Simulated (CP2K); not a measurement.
# AlClOF (SMILES [O][Al]([F])[Cl]) at PM6

Aim: the vertical ionisation energy of AlClOF at PM6, from 2 runs. 

Program for the calculation: CP2K 2026.2.

4 further runs of the same task are left out: 3 that didn't finish, 1 set aside as unsound or not needed. Runs told in other sessions of the task aren't counted.

**1. The system as given**

AlClOF has 4 atoms, charge 0, and is taken as a doublet. As SMILES, `[O][Al]([F])[Cl]`. The coordinates come from a PBE0-D4/def2-TZVP relaxation.

Bond lengths: O1–Al2 1.724 Å, Al2–F3 1.632 Å, Al2–Cl4 2.063 Å. Angles: O1–Al2–F3 118.6°, O1–Al2–Cl4 118.4°, F3–Al2–Cl4 122.9°.

**2. The energy at PM6**

qs.inp

```
&GLOBAL
   PROJECT_NAME qs
   RUN_TYPE ENERGY
   PRINT_LEVEL MEDIUM
&END GLOBAL

&FORCE_EVAL
   METHOD QS
   &DFT
      MULTIPLICITY 2
      UKS T
      &QS
         METHOD PM6
         EPS_DEFAULT 1.0E-10
         &SE
            &COULOMB
               CUTOFF [angstrom] 50
               RC_RANGE [angstrom] 0
            &END COULOMB
            &EXCHANGE
               CUTOFF [angstrom] 50
               RC_RANGE [angstrom] 0
            &END EXCHANGE
         &END SE
      &END QS
      ! cluster boundary conditions
      &POISSON
         PERIODIC NONE
         POISSON_SOLVER ANALYTIC
      &END POISSON
      ! SCF settings
      &SCF
         SCF_GUESS ATOMIC
         EPS_SCF 1.0E-07
         MAX_SCF 40
         &OT
            MINIMIZER DIIS
            PRECONDITIONER FULL_SINGLE_INVERSE
         &END OT
         &OUTER_SCF
            EPS_SCF 1.0E-07
            MAX_SCF 10
         &END OUTER_SCF
      &END SCF
      &PRINT
         &MOMENTS
            PERIODIC F
            REFERENCE COM
            MAX_MOMENT 1
         &END MOMENTS
         &MO_CUBES
            NLUMO 1
            NHOMO -1
            WRITE_CUBE F
         &END MO_CUBES
         &HIRSHFELD OFF
         &END HIRSHFELD
      &END PRINT
   &END DFT
   ! atoms, cell and kinds
   &SUBSYS
      ! box in angstrom
      &CELL
         ABC 10.3 10.8 10.3
         PERIODIC NONE
      &END CELL
      &COORD
         O      0.993300     0.591700     1.294800
         Al     0.061900    -0.095200     0.016700
         F      0.278100    -1.671200    -0.348900
         Cl    -1.277700     1.114400    -0.982900
      &END COORD
      &TOPOLOGY
         &CENTER_COORDINATES
         &END CENTER_COORDINATES
      &END TOPOLOGY
   &END SUBSYS
&END FORCE_EVAL
```

Launch:

```sh
$ OMP_NUM_THREADS=1 cp2k.psmp qs.inp > qs.out
```

What it wrote:

```text
CP2K| version string:                                       CP2K version 2026.2
[...]
 GLOBAL| Method name                                                        CP2K
[...]
 GLOBAL| Run type                                                         ENERGY
[...]
                             - Atoms:                                          4
[...]
                             - Spherical basis functions:                     26
[...]
 Number of electrons:                                                         12
[...]
     1 OT DIIS     0.80E-01    0.0     0.13975531       -36.8888820648 -3.69E+01
[...]
    30 OT SD       0.80E-01    0.0     0.00000006       -39.3558123643 -9.95E-14
  *** SCF run converged in    30 steps ***
  Core-core repulsion energy [eV]:                            937.58807245717446
  Core Hamiltonian energy [eV]:                             -1793.80966841906570
  Two-electron integral energy [eV]:                         -429.40904253918825
  Electronic energy [eV]:                                   -2008.51418968865983
  Total energy [eV]:                                        -1070.92611723148525
  Atomic reference energy [eV]:                              1064.36221099912814
  Heat of formation [kcal/mol]:                              -151.36728562817251
[...]
 SE_DIPOLE| Moment [Debye]         -0.23444632      -0.15137312      -0.31345522
 SE_DIPOLE| Derivative [a.u.]       0.00000000       0.00000000       0.00000000
 *** WARNING in qs_scf_post_se.F:140 :: Printing of MO cube files not ***
 *** implemented for Semi-Empirical method.                           ***
 ENERGY| Total FORCE_EVAL ( QS ) energy [hartree]            -39.355812364296824
[...]
```

Run time: 1.3 s. Hardware: 1 thread of Arm Neoverse V1, shared host.

**3. The singlet cation**

job.inp

```
&GLOBAL
    PROJECT_NAME job
    RUN_TYPE ENERGY
    PRINT_LEVEL MEDIUM
&END GLOBAL

&FORCE_EVAL
    METHOD Quickstep
    &DFT
        CHARGE 1
        &QS
            METHOD PM6
            EPS_DEFAULT 1.0E-10
            &SE
                &COULOMB
                    CUTOFF [angstrom] 50
                    RC_RANGE [angstrom] 0
                &END COULOMB
                &EXCHANGE
                    CUTOFF [angstrom] 50
                    RC_RANGE [angstrom] 0
                &END EXCHANGE
            &END SE
        &END QS
        &POISSON
            PERIODIC NONE
            POISSON_SOLVER ANALYTIC
        &END POISSON
        # SCF settings
        &SCF
            SCF_GUESS ATOMIC
            EPS_SCF 1.0E-07
            MAX_SCF 40
            &OT
                MINIMIZER DIIS
                PRECONDITIONER FULL_SINGLE_INVERSE
            &END OT
            &OUTER_SCF
                EPS_SCF 1.0E-07
                MAX_SCF 10
            &END OUTER_SCF
        &END SCF
        # extra output
        &PRINT
            &MOMENTS
                PERIODIC F
                REFERENCE COM
                MAX_MOMENT 1
            &END MOMENTS
            &MO_CUBES
                NLUMO 1
                NHOMO -1
                WRITE_CUBE F
            &END MO_CUBES
            &HIRSHFELD OFF
            &END HIRSHFELD
        &END PRINT
    &END DFT
    &SUBSYS
        &CELL
            ABC 10.3 10.8 10.3
            PERIODIC NONE
        &END CELL
        &COORD
            O      0.993300     0.591700     1.294800
            Al     0.061900    -0.095200     0.016700
            F      0.278100    -1.671200    -0.348900
            Cl    -1.277700     1.114400    -0.982900
        &END COORD
        &TOPOLOGY
            &CENTER_COORDINATES
            &END CENTER_COORDINATES
        &END TOPOLOGY
    &END SUBSYS
&END FORCE_EVAL
```

Launch:

```sh
$ OMP_NUM_THREADS=1 cp2k.psmp -i job.inp > job.out 2>&1
```

What it wrote:

```text
CP2K| version string:                                       CP2K version 2026.2
[...]
 GLOBAL| Method name                                                        CP2K
[...]
 GLOBAL| Run type                                                         ENERGY
[...]
                             - Atoms:                                          4
[...]
                             - Spherical basis functions:                     26
[...]
 Number of electrons:                                                         22
[...]
     1 OT DIIS     0.80E-01    0.0     0.31217892       -36.1848506197 -3.62E+01
[...]
     6 OT DIIS     0.80E-01    0.0     0.00000006       -38.8390901171 -3.58E-12
  *** SCF run converged in     6 steps ***
  Core-core repulsion energy [eV]:                            937.58807245717446
  Core Hamiltonian energy [eV]:                             -1732.90374086124621
  Two-electron integral energy [eV]:                         -523.09944282259301
  Electronic energy [eV]:                                   -1994.45346227254277
  Total energy [eV]:                                        -1056.86538981536819
  Atomic reference energy [eV]:                              1064.36221099912814
  Heat of formation [kcal/mol]:                               172.88081719260506
[...]
 SE_DIPOLE| Moment [Debye]          0.09590239      -2.70353503      -0.92708008
 SE_DIPOLE| Derivative [a.u.]       0.00000000       0.00000000       0.00000000
 *** WARNING in qs_scf_post_se.F:140 :: Printing of MO cube files not ***
 *** implemented for Semi-Empirical method.                           ***
 ENERGY| Total FORCE_EVAL ( QS ) energy [hartree]            -38.839090117084496
[...]
```

It took 1.2 s on 1 thread of Arm Neoverse V1, shared host.

**4. Results**

Level: PM6.

| quantity | value |
| --- | --- |
| doublet AlClOF: total energy | -39.35581 Eh |
| doublet AlClOF: dipole moment | 0.42 D |
| doublet AlClOF: heat of formation | -151.4 kcal/mol |
| singlet cation: total energy | -38.83909 Eh |
| singlet cation: heat of formation | 172.9 kcal/mol |
| vertical ionisation energy (to the singlet cation) | 14.061 eV |

Removing an electron at fixed nuclei costs 14.06 eV (1357 kJ/mol). Only the singlet of the ionised species was computed; a triplet could lie lower.
